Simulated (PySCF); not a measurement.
# C4H5N3Si: magnetic properties

Aim: compute the magnetic properties of C4H5N3Si (`C#Cc1n[nH]nc1[SiH3]`).

Computed with PySCF 2.14.0 and routines of our own; the level stands in each step. Atoms count from 0.

### 1 The system as given

13 atoms, charge 0, multiplicity 1; geometry from: GFN2-xTB.

### 2 Magnetic properties: GIAO B3LYP/pcSseg-1

Job settings and geometry (Å):

```
{"job": {"kind": "mag", "xc": "B3LYP", "basis": "pcSseg-1", "isotopologues": 2}, "charge": 0, "multiplicity": 1}
C     -1.659189    -2.382957     0.335294
C     -0.693739    -1.684471     0.190751
C      0.415359    -0.841163     0.020966
N      1.670823    -1.267881    -0.066036
N      2.373759    -0.169097    -0.215074
N      1.679985     0.947580    -0.232004
C      0.416087     0.578377    -0.084694
Si    -1.009827     1.790341    -0.039025
H     -2.495714    -3.002487     0.461754
H      3.378053    -0.185725    -0.309772
H     -1.694768     1.628909     1.246331
H     -1.920462     1.453498    -1.136451
H     -0.464755     3.135562    -0.189767
```

With the program's defaults for keys left out, this is: GIAO B3LYP/pcSseg-1 magnetisability, rotational g tensor and spin-rotation constants, non-relativistic, gas phase.

The run is started by

```console
OMP_NUM_THREADS=1 python excited_run.py task.json out
```

The driver reads the jobs from task.json and runs them one after another.

The program printed:

```text
coarse grid: 12256 points
cycle   1  E = -608.9327295496  dE =  1.476e+00  |g| = 5.138e-01  |ddm| = 3.784e+00
cycle   2  E = -608.8533207945  dE =  7.941e-02  |g| = 7.995e-01  |ddm| = 1.246e+00
cycle   3  E = -608.9911024505  dE = -1.378e-01  |g| = 1.543e-01  |ddm| = 7.411e-01
cycle   4  E = -608.9955682783  dE = -4.466e-03  |g| = 6.304e-02  |ddm| = 1.788e-01
cycle   5  E = -608.9963706885  dE = -8.024e-04  |g| = 2.166e-02  |ddm| = 6.056e-02
cycle   6  E = -608.9964606660  dE = -8.998e-05  |g| = 6.838e-03  |ddm| = 2.074e-02
cycle   7  E = -608.9964691607  dE = -8.495e-06  |g| = 3.123e-03  |ddm| = 6.635e-03
final grid: 116600 points
cycle   8  E = -609.0528767434  dE = -1.380e-05  |g| = 7.793e-03  |ddm| = 5.086e-02
cycle   9  E = -609.0528290945  dE =  4.765e-05  |g| = 1.593e-02  |ddm| = 1.887e-02
cycle  10  E = -609.0528909673  dE = -6.187e-05  |g| = 1.710e-03  |ddm| = 1.233e-02
cycle  11  E = -609.0528915209  dE = -5.536e-07  |g| = 6.226e-04  |ddm| = 1.544e-03
cycle  12  E = -609.0528916089  dE = -8.797e-08  |g| = 1.835e-04  |ddm| = 6.564e-04
cycle  13  E = -609.0528916156  dE = -6.734e-09  |g| = 6.681e-05  |ddm| = 1.694e-04
cycle  14  E = -609.0528916164  dE = -8.350e-10  |g| = 1.707e-05  |ddm| = 5.978e-05
converged SCF energy = -609.0528916164

Magnetisability tensor (1e-30 J/T^2)
     -909.13        1.11      -69.99
        1.11     -974.37      -50.12
      -69.99      -50.12    -1635.33
isotropic -1172.95   principal values   -1645.71   -971.18   -901.95
isotropic susceptibility -70.636 1e-6 cm^3/mol

Inertial axes            a          b          c
rot. const./GHz      2.0121     1.8873     0.9849
chi total           -58.468    -54.335    -99.107
chi diamagnetic    -681.758   -724.883  -1283.121
chi paramagnetic    623.291    670.548   1184.014
quadrupole/D A       -7.713     13.973     -6.260
g nuclear            0.5620     0.5541     0.5530
g electronic        -0.5892    -0.5945    -0.5478
g total             -0.0271    -0.0404     0.0051

Spin-rotation constants (kHz, H = +C I.J)
atom  isotope        aa         bb         cc
  3    14N        0.469      0.546      0.056
  4    14N        0.260      0.386      0.101
  5    14N        0.473      0.543      0.062
  8     1H       -0.130     -0.026     -0.114
  9     1H       -0.241      0.264     -0.092
 10     1H       -0.182     -0.087     -0.001
 11     1H       -0.182     -0.087     -0.001
 12     1H        0.063     -0.145     -0.092
  0    13C*       0.411      0.426      0.339
  1    13C*       0.437      0.267      0.358
  2    13C*       0.787      0.827      0.187
  6    13C*       0.847      0.872      0.166
  7   29Si*      -1.069     -1.008     -0.554
* in the singly substituted isotopologue

Isotopologues: g along a, b, c
2H    at 8,9,10,11,12      -0.0241    -0.0369     0.0047
13C   at 0                 -0.0285    -0.0379     0.0050
```

Run time: 20 s. Hardware: 1 thread of Intel Xeon 6975P-C, shared host; peak memory 0.75 GiB.

Key values:

| quantity | value |
| --- | --- |
| magnetisability | -1173·10⁻³⁰ J/T² |
| molar susceptibility | -70.6·10⁻⁶ cm³/mol |
| rotational g (a, b, c) | -0.0271, -0.0404, 0.0051 |

### 3 Magnetic properties: GIAO BLYP/6-31++G**

Settings changed since step 2:

```diff
@@ -1,2 +1,2 @@
-{"job": {"kind": "mag", "xc": "B3LYP", "basis": "pcSseg-1", "isotopologues": 2}, "charge": 0, "multiplicity": 1}
+{"job": {"kind": "mag", "xc": "BLYP", "basis": "6-31++G**", "scf": {"aux": "def2-universal-jkfit"}}, "charge": 0, "multiplicity": 1}
 C     -1.659189    -2.382957     0.335294
```

With the program's defaults for keys left out, this is: GIAO BLYP/6-31++G** magnetisability, rotational g tensor and spin-rotation constants, non-relativistic, gas phase.

The program printed:

```text
final grid: 116600 points
cycle   1  E = -608.8732589441  dE =  1.326e+00  |g| = 5.645e-01  |ddm| = 6.045e+01
cycle   2  E = -608.6144528008  dE =  2.588e-01  |g| = 1.143e+00  |ddm| = 1.115e+01
cycle   3  E = -608.9374474104  dE = -3.230e-01  |g| = 2.978e-01  |ddm| = 6.768e+00
cycle   4  E = -608.9581899056  dE = -2.074e-02  |g| = 9.785e-02  |ddm| = 1.253e+00
cycle   5  E = -608.9597894890  dE = -1.600e-03  |g| = 5.265e-02  |ddm| = 3.613e-01
cycle   6  E = -608.9602928812  dE = -5.034e-04  |g| = 2.257e-02  |ddm| = 1.888e-01
cycle   7  E = -608.9603958706  dE = -1.030e-04  |g| = 9.032e-03  |ddm| = 6.764e-02
cycle   8  E = -608.9604148861  dE = -1.902e-05  |g| = 2.407e-03  |ddm| = 3.822e-02
cycle   9  E = -608.9604163334  dE = -1.447e-06  |g| = 5.858e-04  |ddm| = 5.585e-03
cycle  10  E = -608.9604164098  dE = -7.635e-08  |g| = 2.129e-04  |ddm| = 2.081e-03
cycle  11  E = -608.9604164192  dE = -9.380e-09  |g| = 8.320e-05  |ddm| = 2.214e-03
cycle  12  E = -608.9604164209  dE = -1.700e-09  |g| = 2.304e-05  |ddm| = 8.581e-04
cycle  13  E = -608.9604164210  dE = -1.128e-10  |g| = 9.992e-06  |ddm| = 1.137e-04
converged SCF energy = -608.9604164210

Magnetisability tensor (1e-30 J/T^2)
     -908.58        3.27      -68.09
        3.27     -968.08      -49.16
      -68.09      -49.16    -1613.52
isotropic -1163.39   principal values   -1623.65   -965.46   -901.08
isotropic susceptibility -70.061 1e-6 cm^3/mol

Inertial axes            a          b          c
rot. const./GHz      2.0121     1.8873     0.9849
chi total           -58.098    -54.307    -97.778
chi diamagnetic    -682.228   -725.375  -1284.203
chi paramagnetic    624.129    671.068   1186.425
quadrupole/D A       -8.072     13.651     -5.579
g nuclear            0.5620     0.5541     0.5530
g electronic        -0.5900    -0.5950    -0.5489
g total             -0.0279    -0.0409     0.0040

Spin-rotation constants (kHz, H = +C I.J)
atom  isotope        aa         bb         cc
  3    14N        0.407      0.463      0.055
  4    14N        0.231      0.339      0.093
  5    14N        0.407      0.463      0.059
  8     1H       -0.130     -0.023     -0.114
  9     1H       -0.236      0.266     -0.093
 10     1H       -0.183     -0.086      0.000
 11     1H       -0.183     -0.086      0.000
 12     1H        0.064     -0.144     -0.092
  0    13C*       0.357      0.371      0.288
  1    13C*       0.399      0.254      0.315
  2    13C*       0.701      0.739      0.170
  6    13C*       0.762      0.790      0.150
  7   29Si*      -0.955     -0.918     -0.514
* in the singly substituted isotopologue
```

Run time: 29 s. Hardware: 1 thread of Intel Xeon 6975P-C, shared host; peak memory 0.62 GiB.

In short:

| quantity | value |
| --- | --- |
| magnetisability | -1163·10⁻³⁰ J/T² |
| molar susceptibility | -70.1·10⁻⁶ cm³/mol |
| rotational g (a, b, c) | -0.0279, -0.0409, 0.0040 |

### 4 Magnetic properties: GIAO wB97X/MINI

Settings changed since step 3:

```diff
@@ -1,2 +1,2 @@
-{"job": {"kind": "mag", "xc": "BLYP", "basis": "6-31++G**", "scf": {"aux": "def2-universal-jkfit"}}, "charge": 0, "multiplicity": 1}
+{"job": {"kind": "mag", "xc": "wB97X", "basis": "MINI", "scf": {"level_shift": 0.9, "max_cycle": 90}}, "charge": 0, "multiplicity": 1}
 C     -1.659189    -2.382957     0.335294
```

Method: GIAO wB97X/MINI magnetisability, rotational g tensor and spin-rotation constants, non-relativistic, gas phase.

The program printed:

```text
final grid: 116600 points
cycle   1  E = -604.7293573899  dE =  2.111e+00  |g| = 6.182e-01  |ddm| = 6.230e+00
cycle   2  E = -604.8395339404  dE = -1.102e-01  |g| = 1.919e-01  |ddm| = 7.503e-01
cycle   3  E = -604.8532009411  dE = -1.367e-02  |g| = 1.044e-01  |ddm| = 2.551e-01
cycle   4  E = -604.8582106805  dE = -5.010e-03  |g| = 5.610e-02  |ddm| = 1.633e-01
cycle   5  E = -604.8598993603  dE = -1.689e-03  |g| = 3.264e-02  |ddm| = 9.220e-02
cycle   6  E = -604.8605520472  dE = -6.527e-04  |g| = 2.047e-02  |ddm| = 5.826e-02
cycle   7  E = -604.8608372199  dE = -2.852e-04  |g| = 1.340e-02  |ddm| = 3.879e-02
cycle   8  E = -604.8609578766  dE = -1.207e-04  |g| = 8.780e-03  |ddm| = 2.386e-02
cycle   9  E = -604.8610106212  dE = -5.274e-05  |g| = 6.151e-03  |ddm| = 1.608e-02
cycle  10  E = -604.8610343159  dE = -2.369e-05  |g| = 4.238e-03  |ddm| = 1.019e-02
cycle  11  E = -604.8610454056  dE = -1.109e-05  |g| = 2.812e-03  |ddm| = 6.920e-03
cycle  12  E = -604.8610500922  dE = -4.687e-06  |g| = 1.895e-03  |ddm| = 4.332e-03
cycle  13  E = -604.8610521940  dE = -2.102e-06  |g| = 1.266e-03  |ddm| = 2.888e-03
cycle  14  E = -604.8610531316  dE = -9.377e-07  |g| = 8.338e-04  |ddm| = 1.930e-03
cycle  15  E = -604.8610535307  dE = -3.991e-07  |g| = 5.610e-04  |ddm| = 1.247e-03
cycle  16  E = -604.8610537042  dE = -1.734e-07  |g| = 3.793e-04  |ddm| = 8.132e-04
cycle  17  E = -604.8610537823  dE = -7.817e-08  |g| = 2.531e-04  |ddm| = 5.474e-04
cycle  18  E = -604.8610538157  dE = -3.338e-08  |g| = 1.709e-04  |ddm| = 3.526e-04
cycle  19  E = -604.8610538302  dE = -1.445e-08  |g| = 1.154e-04  |ddm| = 2.258e-04
cycle  20  E = -604.8610538366  dE = -6.435e-09  |g| = 7.735e-05  |ddm| = 1.488e-04
cycle  21  E = -604.8610538394  dE = -2.826e-09  |g| = 5.225e-05  |ddm| = 9.706e-05
cycle  22  E = -604.8610538407  dE = -1.272e-09  |g| = 3.510e-05  |ddm| = 6.433e-05
cycle  23  E = -604.8610538413  dE = -5.663e-10  |g| = 2.364e-05  |ddm| = 4.306e-05
level shift removed, Fock matrix diagonalised once more
converged SCF energy = -604.8610538413

Magnetisability tensor (1e-30 J/T^2)
    -1143.62        3.22      -72.05
        3.22    -1270.54      -47.27
      -72.05      -47.27    -1890.61
isotropic -1434.92   principal values   -1900.96  -1267.52  -1136.28
isotropic susceptibility -86.413 1e-6 cm^3/mol

Inertial axes            a          b          c
rot. const./GHz      2.0121     1.8873     0.9849
chi total           -76.319    -68.441   -114.478
chi diamagnetic    -694.463   -740.180  -1296.025
chi paramagnetic    618.143    671.739   1181.547
quadrupole/D A       -9.293     16.795     -7.501
g nuclear            0.5620     0.5541     0.5530
g electronic        -0.5843    -0.5956    -0.5467
g total             -0.0223    -0.0415     0.0063

Spin-rotation constants (kHz, H = +C I.J)
atom  isotope        aa         bb         cc
  3    14N        0.371      0.608      0.016
  4    14N        0.185      0.290      0.065
  5    14N        0.377      0.582      0.024
  8     1H       -0.159     -0.048     -0.131
  9     1H       -0.249      0.262     -0.122
 10     1H       -0.244     -0.138     -0.023
 11     1H       -0.244     -0.139     -0.023
 12     1H        0.012     -0.197     -0.117
  0    13C*       0.266      0.265      0.206
  1    13C*       0.226      0.131      0.180
  2    13C*       0.533      0.530      0.081
  6    13C*       0.567      0.556      0.068
  7   29Si*      -0.320     -0.332     -0.193
* in the singly substituted isotopologue
```

It took 9.5 s on 1 thread of Intel Xeon 6975P-C, shared host; peak memory 0.43 GiB.

A normal end doesn't make this result sound: the basis MINI is minimal.

### 5 Magnetic properties side by side

| level | ξ (10⁻³⁰ J/T²) | g(a) | g(b) | gap (eV) | functions | time |
| --- | --- | --- | --- | --- | --- | --- |
| GIAO B3LYP/pcSseg-1 | -1173 | -0.0271 | -0.0404 | 6.15 | 168 | 20 s |
| GIAO BLYP/6-31++G** | -1163 | -0.0279 | -0.0409 | 4.47 | 178 | 29 s |

### 6 What came out

| quantity | value |
| --- | --- |
| magnetisability (step 2, GIAO B3LYP/pcSseg-1) | -1173·10⁻³⁰ J/T² |
| molar susceptibility (step 2, GIAO B3LYP/pcSseg-1) | -70.6·10⁻⁶ cm³/mol |
| rotational g (a, b, c) (step 2, GIAO B3LYP/pcSseg-1) | -0.0271, -0.0404, 0.0051 |
| magnetisability over the levels | -1173 to -1163·10⁻³⁰ J/T² |
| runs | 0 failed, 1 ended on unsound input |

The magnetisability spreads by 0.8 % over 2 levels, from GIAO B3LYP/pcSseg-1 (20 s) to GIAO BLYP/6-31++G** (29 s); the runs took 20 s to 29 s. Two levels can agree by chance, so this spread shows no convergence. Vibrational averaging and real surroundings are missing from these values.
